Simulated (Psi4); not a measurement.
# SiBrCl3 (bromotrichlorosilane): CCSD/cc-pVDZ, part 2 of 2

Psi4 1.11. The steps go on from the part before.

## Step 3: The distorted shape

Contents of brcl3si.xyz:

```xyz
5
BrCl3Si
Cl    -2.877418     1.121018     1.888800
Si    -2.021118     1.296118     0.064000
Cl     1.690500    -1.158200    -0.059200
Cl    -3.310218     0.629018    -1.345600
Br    -1.530118     3.393118    -0.320700
```

Contents of brcl3si_ase.py:

```python
import numpy as np
from ase.calculators.psi4 import Psi4
from ase.io import read

atoms = read('brcl3si.xyz')
calc = Psi4(atoms=atoms, method='ccsd', basis='cc-pVDZ', memory='1600MB', num_threads=1, charge=0, multiplicity=1, label='brcl3si', reference='rhf')
calc.psi4.set_options({'puream': True, 'e_convergence': 1e-09, 'd_convergence': 1e-08, 'scf_type': 'pk', 'num_frozen_docc': 29})
atoms.calc = calc

print(f'energy: {atoms.get_potential_energy():.6f} eV')
```

Run with:

```
python brcl3si_ase.py
```

brcl3si.dat:

```text
=> Loading Basis Set <=

    Name: CC-PVDZ
    Role: ORBITAL
    Keyword: BASIS

         ---------------------------------------------------------
                                   SCF
                              RHF Reference
                        1 Threads,   1525 MiB Core
         ---------------------------------------------------------

  ==> Geometry <==

    Molecular point group: c1
    Full point group: C1

    Geometry (in Angstrom), charge = 0, multiplicity = 1:

       Center              X                  Y                   Z               Mass
    ------------   -----------------  -----------------  -----------------  -----------------
         CL          -1.297834210181    -0.412190980260     1.919931284916    34.968852682000
         SI          -0.441534210181    -0.237090980260     0.095131284916    27.976926534650
         CL           3.270083789819    -2.691408980260    -0.028068715084    34.968852682000
         CL          -1.730634210181    -0.904190980260    -1.314468715084    34.968852682000
         BR           0.049465789819     1.859909019740    -0.289568715084    78.918337600000

  Running in c1 symmetry.

  Rotational constants: A =      0.03214  B =      0.01742  C =      0.01517 [cm^-1]
  Rotational constants: A =    963.54616  B =    522.21348  C =    454.71218 [MHz]
  Nuclear repulsion =  612.892779205879151

  Charge       = 0
  Multiplicity = 1
  Electrons    = 100
  Nalpha       = 50
  Nbeta        = 50

  ==> Algorithm <==

  SCF Algorithm Type is PK.
  DIIS enabled.
  MOM disabled.
  Fractional occupation disabled.
  Guess Type is SAD.
  Energy threshold   = 1.00e-09
  Density threshold  = 1.00e-08
  Integral threshold = 1.00e-12

  ==> Primary Basis <==

  Basis Set: CC-PVDZ
    Blend: CC-PVDZ
    Number of shells: 43
    Number of basis functions: 99
    Number of Cartesian functions: 105
    Spherical Harmonics?: true
    Max angular momentum: 2

  ==> Integral Setup <==

  Using in-core PK algorithm.
   Calculation information:
      Number of atoms:                   5
      Number of AO shells:              43
      Number of primitives:            290
      Number of atomic orbitals:       105
      Number of basis functions:        99

      Integral cutoff                 1.00e-12
      Number of threads:                 1

  Performing in-core PK
  Using 24507450 doubles for integral storage.
  We computed 298341 shell quartets total.
  Whereas there are 447931 unique shell quartets.

  ==> DiskJK: Disk-Based J/K Matrices <==

    J tasked:                  Yes
    K tasked:                  Yes
    wK tasked:                  No
    Memory [MiB]:             1144
    Schwarz Cutoff:          1E-12

  Minimum eigenvalue in the overlap matrix is 1.1943442755E-02.
  Reciprocal condition number of the overlap matrix is 3.6834310121E-03.
    Using symmetric orthogonalization.

  ==> Pre-Iterations <==

  SCF Guess: Superposition of Atomic Densities via on-the-fly atomic UHF (no occupation information).

   -------------------------
    Irrep   Nso     Nmo
   -------------------------
     A         99      99
   -------------------------
    Total      99      99
   -------------------------

  ==> Iterations <==

                        Total Energy        Delta E     RMS |[F,P]|

   @RHF iter SAD: -4237.85671699218619   -4.23786e+03   0.00000e+00
   @RHF iter   1: -4239.55983172913147   -1.70311e+00   6.46316e-03 ADIIS/DIIS
   @RHF iter   2: -4239.06615797976701    4.93674e-01   8.19596e-03 ADIIS/DIIS
   @RHF iter   3: -4239.73074034313868   -6.64582e-01   2.70709e-03 ADIIS/DIIS
   @RHF iter   4: -4239.76791116776712   -3.71708e-02   1.36544e-03 ADIIS/DIIS
   @RHF iter   5: -4239.79122000191273   -2.33088e-02   3.37052e-04 ADIIS/DIIS
   @RHF iter   6: -4239.79991619615339   -8.69619e-03   3.26266e-04 ADIIS/DIIS
   @RHF iter   7: -4239.80283643690382   -2.92024e-03   1.28704e-04 ADIIS/DIIS
   @RHF iter   8: -4239.80339429039395   -5.57853e-04   4.08974e-05 DIIS
   @RHF iter   9: -4239.80340919828086   -1.49079e-05   1.38292e-05 DIIS
   @RHF iter  10: -4239.80341159640284   -2.39812e-06   2.44431e-06 DIIS
   @RHF iter  11: -4239.80341180529649   -2.08894e-07   1.48105e-06 DIIS
   @RHF iter  12: -4239.80341201865394   -2.13357e-07   1.09260e-06 DIIS
   @RHF iter  13: -4239.80341223326650   -2.14613e-07   7.54001e-07 DIIS
   @RHF iter  14: -4239.80341236723416   -1.33968e-07   2.39049e-07 DIIS
   @RHF iter  15: -4239.80341237715220   -9.91804e-09   1.01930e-07 DIIS
   @RHF iter  16: -4239.80341237753328   -3.81078e-10   2.51210e-08 DIIS
   @RHF iter  17: -4239.80341237754328   -1.00044e-11   7.57054e-09 DIIS
  Energy and wave function converged.

  ==> Post-Iterations <==

    Orbital Energies [Eh]
    ---------------------

    Doubly Occupied:

       1A   -490.169505     2A   -104.929650     3A   -104.929649
       4A   -104.723841     5A    -69.041643     6A    -65.305827
       7A    -58.662530     8A    -58.661415     9A    -58.661298
      10A    -10.657726    11A    -10.657721    12A    -10.443256
      13A     -9.953843    14A     -8.124732    15A     -8.124730
      16A     -8.121748    17A     -8.121746    18A     -8.121559
      19A     -8.121558    20A     -7.910137    21A     -7.908016
      22A     -7.908016    23A     -7.566033    24A     -7.558602
      25A     -7.557976    26A     -6.373483    27A     -4.479347
      28A     -4.479108    29A     -4.478825    30A     -3.302485
      31A     -3.299192    32A     -3.298387    33A     -3.290023
      34A     -3.290007    35A     -1.219790    36A     -1.184341
      37A     -1.110435    38A     -0.930340    39A     -0.767734
      40A     -0.645731    41A     -0.630494    42A     -0.597598
      43A     -0.561743    44A     -0.558125    45A     -0.544615
      46A     -0.511849    47A     -0.505091    48A     -0.348073
      49A     -0.348070    50A     -0.304204

    Virtual:

      51A     -0.139502    52A      0.075469    53A      0.086300
      54A      0.090990    55A      0.268671    56A      0.311995
      57A      0.329802    58A      0.360858    59A      0.364399
      60A      0.367073    61A      0.443666    62A      0.454898
      63A      0.465232    64A      0.636643    65A      0.642032
      66A      0.659680    67A      0.672769    68A      0.673232
      69A      0.691531    70A      0.703578    71A      0.706040
      72A      0.735182    73A      0.775012    74A      0.818999
      75A      0.822674    76A      0.840690    77A      0.851425
      78A      0.864969    79A      0.870542    80A      0.890594
      81A      0.891321    82A      0.905583    83A      0.910834
      84A      0.942178    85A      0.950258    86A      0.954928
      87A      1.008702    88A      1.023598    89A      1.085717
      90A      1.100216    91A      1.100428    92A      1.105257
      93A      1.105257    94A      1.113358    95A      1.125685
      96A      1.169697    97A      1.285420    98A      1.465385
      99A      1.467475

    Final Occupation by Irrep:
              A
    DOCC [    50 ]
    NA   [    50 ]
    NB   [    50 ]

  @RHF Final Energy: -4239.80341237754328

   => Energetics <=

    Nuclear Repulsion Energy =            612.8927792058791510
    One-Electron Energy =               -7107.3886926656123251
    Two-Electron Energy =                2254.6925010821896649
    Total Energy =                      -4239.8034123775432818

Computation Completed

Properties will be evaluated at   0.000000,   0.000000,   0.000000 [a0]

Properties computed using the SCF density matrix

 Multipole Moments:

 ------------------------------------------------------------------------------------
     Multipole            Electronic (a.u.)      Nuclear  (a.u.)        Total (a.u.)
 ------------------------------------------------------------------------------------

 L = 1.  Multiply by 2.5417464519 to convert [e a0] to [Debye]
 Dipole X            :         -3.0373602           -0.6476375           -3.6849977
 Dipole Y            :         14.6782836          -12.0090282            2.6692554
 Dipole Z            :         -1.8266662            1.9135905            0.0869243
 Magnitude           :                                                    4.5510096

 ------------------------------------------------------------------------------------

	total time  =         36 seconds =       0.60 minutes
 MINTS: Wrapper to libmints.

   Calculation information:
      Number of threads:                 1
      Number of atoms:                   5
      Number of AO shells:              43
      Number of SO shells:              43
      Number of primitives:            290
      Number of atomic orbitals:       105
      Number of basis functions:        99

      Number of irreps:                  1
      Integral cutoff                 1.00e-12
      Number of functions per irrep: [  99 ]

 OEINTS: Overlap, kinetic, potential, dipole, and quadrupole integrals
         stored in file 35.

      Computing two-electron integrals...done
      Computed 7717442 non-zero two-electron integrals.
        Stored in file 33.

	Wfn Parameters:
	--------------------
	Wavefunction         = CCSD
	Number of irreps     = 1
	Number of MOs        = 99
	Number of active MOs = 70
	AO-Basis             = NONE
	Semicanonical        = false
	Reference            = RHF
	Print Level          = 1

	IRREP	# MOs	# FZDC	# DOCC	# SOCC	# VIRT	# FZVR
	-----	-----	------	------	------	------	------
	 A	   99	    29	    21	    0	    49	    0
	Transforming integrals...
	IWL integrals will be deleted.
	(OO|OO)...
	Presorting SO-basis two-electron integrals.
	Sorting File: SO Ints (nn|nn) nbuckets = 1
	Constructing frozen core operators
	Starting first half-transformation.
	Sorting half-transformed integrals.
	First half integral transformation complete.
	Starting second half-transformation.
	Two-electron integral transformation complete.
	(OO|OV)...
	Starting second half-transformation.
	Two-electron integral transformation complete.
	(OO|VV)...
	Starting second half-transformation.
	Two-electron integral transformation complete.
	(OV|OO)...
	Starting first half-transformation.
	Sorting half-transformed integrals.
	First half integral transformation complete.
	Starting second half-transformation.
	Two-electron integral transformation complete.
	(OV|OV)...
	Starting second half-transformation.
	Two-electron integral transformation complete.
	(OV|VV)...
	Starting second half-transformation.
	Two-electron integral transformation complete.
	(VV|OO)...
	Starting first half-transformation.
	Sorting half-transformed integrals.
	First half integral transformation complete.
	Starting second half-transformation.
	Two-electron integral transformation complete.
	(VV|OV)...
	Starting second half-transformation.
	Two-electron integral transformation complete.
	(VV|VV)...
	Starting second half-transformation.
	Two-electron integral transformation complete.
	Frozen core energy     =  -4549.66419268673872

	Size of irrep 0 of <ab|cd> integrals:      5.765 (MW) /     46.118 (MB)
	Total:                                     5.765 (MW) /     46.118 (MB)

	Size of irrep 0 of <ia|bc> integrals:      2.471 (MW) /     19.765 (MB)
	Total:                                     2.471 (MW) /     19.765 (MB)

	Size of irrep 0 of tijab amplitudes:       1.059 (MW) /      8.471 (MB)
	Total:                                     1.059 (MW) /      8.471 (MB)

	Nuclear Rep. energy          =    612.89277920587915
	SCF energy                   =  -4239.80341237754328
	One-electron energy          =   -551.56734331073653
	Two-electron energy          =    248.53534441405458
	Reference energy             =  -4239.80341237754146

	total time  =          3 seconds =       0.05 minutes
            **************************
            *                        *
            *        CCENERGY        *
            *                        *
            **************************

    Nuclear Rep. energy (wfn)     =  612.892779205879151
    SCF energy          (wfn)     = -4239.803412377543282
    Reference energy    (file100) = -4239.803412377541463

    Input parameters:
    -----------------
    Wave function   =     CCSD
    Reference wfn   =     RHF
    Brueckner       =     No
    Memory (Mbytes) =     1600.0
    Maxiter         =     50
    R_Convergence   =     1.0e-07
    E_Convergence   =     1.0e-09
    Restart         =     Yes
    DIIS            =     Yes
    AO Basis        =     NONE
    ABCD            =     NEW
    Cache Level     =     2
    Cache Type      =     LOW
    Print Level     =     1
    Num. of threads =     1
    # Amps to Print =     10
    Print MP2 Amps? =     No
    Analyze T2 Amps =     No
    Print Pair Ener =     No
    Local CC        =     No
    SCS-MP2         =     False
    SCSN-MP2        =     False
    SCS-CCSD        =     False

MP2 correlation energy -0.6484325075884365
                Solving CC Amplitude Equations
                ------------------------------
  Iter             Energy              RMS        T1Diag      D1Diag    New D1Diag    D2Diag
  ----     ---------------------    ---------   ----------  ----------  ----------   --------
     0        -0.648432507588437    0.000e+00    0.000000    0.000000    0.000000    0.315699
     1        -0.648168513677449    3.320e-01    0.046000    0.295762    0.295762    0.222890
     2        -0.675190153171856    4.610e-01    0.029327    0.186475    0.186475    0.346889
     3        -0.683576578227246    1.124e-01    0.037271    0.238195    0.238195    0.400125
     4        -0.701234519489609    9.139e-02    0.068977    0.442603    0.442603    0.641475
     5        -0.699533569702985    5.764e-02    0.065358    0.419298    0.419298    0.642982
     6        -0.700997265300624    1.671e-02    0.067458    0.432905    0.432905    0.668522
     7        -0.701686432491146    4.578e-03    0.068299    0.438345    0.438345    0.676993
     8        -0.701727595746692    2.286e-03    0.068054    0.436781    0.436781    0.675917
     9        -0.701700606964314    7.130e-04    0.068001    0.436448    0.436448    0.675511
    10        -0.701771011512413    6.429e-04    0.068140    0.437346    0.437346    0.676498
    11        -0.701758490462834    2.888e-04    0.068117    0.437196    0.437196    0.676455
    12        -0.701756522767858    7.966e-05    0.068116    0.437191    0.437191    0.676449
    13        -0.701755340510170    5.062e-05    0.068114    0.437175    0.437175    0.676418
    14        -0.701754078188431    3.569e-05    0.068112    0.437166    0.437166    0.676408
    15        -0.701754482304338    3.114e-05    0.068112    0.437164    0.437164    0.676407
    16        -0.701754749149059    3.010e-05    0.068112    0.437164    0.437164    0.676407
    17        -0.701754432705386    2.728e-05    0.068112    0.437164    0.437164    0.676406
    18        -0.701755085665072    2.271e-05    0.068113    0.437170    0.437170    0.676419
    19        -0.701755295457284    1.644e-05    0.068113    0.437172    0.437172    0.676421
    20        -0.701754822784064    1.127e-05    0.068113    0.437174    0.437174    0.676418
    21        -0.701754917821281    8.082e-06    0.068113    0.437170    0.437170    0.676417
    22        -0.701754856795498    5.710e-06    0.068113    0.437169    0.437169    0.676415
    23        -0.701754645951251    3.643e-06    0.068112    0.437168    0.437168    0.676411
    24        -0.701754579601214    1.043e-06    0.068112    0.437167    0.437167    0.676410
    25        -0.701754559969943    5.741e-07    0.068112    0.437167    0.437167    0.676410
    26        -0.701754556605890    3.549e-07    0.068112    0.437167    0.437167    0.676410
    27        -0.701754548173537    2.070e-07    0.068112    0.437167    0.437167    0.676410
    28        -0.701754545467671    1.477e-07    0.068112    0.437167    0.437167    0.676410
    29        -0.701754549510114    1.129e-07    0.068112    0.437167    0.437167    0.676410
    30        -0.701754547334501    1.043e-07    0.068112    0.437167    0.437167    0.676410
    31        -0.701754549025250    8.667e-08    0.068112    0.437167    0.437167    0.676410
    32        -0.701754550871676    6.924e-08    0.068112    0.437167    0.437167    0.676410
    33        -0.701754549555139    4.783e-08    0.068112    0.437167    0.437167    0.676410
    34        -0.701754549557779    3.190e-08    0.068112    0.437167    0.437167    0.676410
    35        -0.701754549112483    1.453e-08    0.068112    0.437167    0.437167    0.676410

    Iterations converged.

    Largest TIA Amplitudes:
             20   0         0.4335262567
             20  10         0.0361234817
             20   7         0.0246820647
             20  30         0.0244673759
             18  27        -0.0226912025
             19  26        -0.0214484331
              8  33        -0.0152951688
             12   1         0.0131683309
             14   1        -0.0127361151
             14   3         0.0117041821

    Largest TIjAb Amplitudes:
     20  20   0   0        -0.6452771361
     12  20   0   0         0.0485597757
     20  12   0   0         0.0485597757
      9  20   0   0         0.0435486703
     20   9   0   0         0.0435486703
     20  20   0  30         0.0403124987
     20  20  30   0         0.0403124987
     18  18  40  40        -0.0365964179
     19  19  39  39        -0.0359874618
     18  18  41  41        -0.0358596739

    SCF energy       (wfn)                    = -4239.803412377543282
    Reference energy (file100)                = -4239.803412377541463

    Opposite-spin MP2 correlation energy      =   -0.472536673514293
    Same-spin MP2 correlation energy          =   -0.175895834074144
    Singles MP2 correlation energy            =   -0.000000000000000
    MP2 correlation energy                    =   -0.648432507588437
      * MP2 total energy                      = -4240.451844885129503

    Opposite-spin CCSD correlation energy     =   -0.538675078896455
    Same-spin CCSD correlation energy         =   -0.163079470216025
    Singles CCSD correlation energy           =    0.000000000000000
    CCSD correlation energy                   =   -0.701754549112483
      * CCSD total energy                     = -4240.505166926654056
```

Standard output:

```text
energy: -115390.023036 eV
```

Run time: 2.4 min. Hardware: 1 thread of Intel Xeon Platinum 8488C (Sapphire Rapids), shared host; peak memory 0.67 GiB.

## Step 4: Summary of results

The summary covers parts 1 to 2.

Level: CCSD/cc-pVDZ, 29 core orbitals frozen.

```
                                                           quantity           value
                                          first shape: total energy  -4240.68513 Eh
                   first shape: HOMO energy (Hartree–Fock orbitals)       -12.11 eV
                   first shape: LUMO energy (Hartree–Fock orbitals)         3.10 eV
                 first shape: HOMO–LUMO gap (Hartree–Fock orbitals)        15.21 eV
          first shape: correlation energy (29 core orbitals frozen)      -657.0 mEh
                                         first shape: T1 diagnostic           0.008
                                      distorted shape: total energy  -4240.50517 Eh
               distorted shape: HOMO energy (Hartree–Fock orbitals)        -8.28 eV
               distorted shape: LUMO energy (Hartree–Fock orbitals)        -3.80 eV
             distorted shape: HOMO–LUMO gap (Hartree–Fock orbitals)         4.48 eV
      distorted shape: correlation energy (29 core orbitals frozen)      -701.8 mEh
                                     distorted shape: T1 diagnostic           0.068
energy change with the Si2–Cl3 bond stretched from 2.023 to 4.451 Å        4.897 eV
```

What this shows: One bond (distorted shape) is far stretched, which a spin-restricted single reference describes badly; a broken-symmetry solution may lie lower. With the Si2–Cl3 bond stretched from 2.023 to 4.451 Å the energy rises by 4.90 eV (113 kcal/mol). The first shape isn't relaxed at this level, so the change isn't measured from a minimum. A restricted reference can't describe the breaking bond well at this length. The T1 diagnostic (distorted shape) of 0.068 is above the customary mark for such species, so a single reference may not serve.
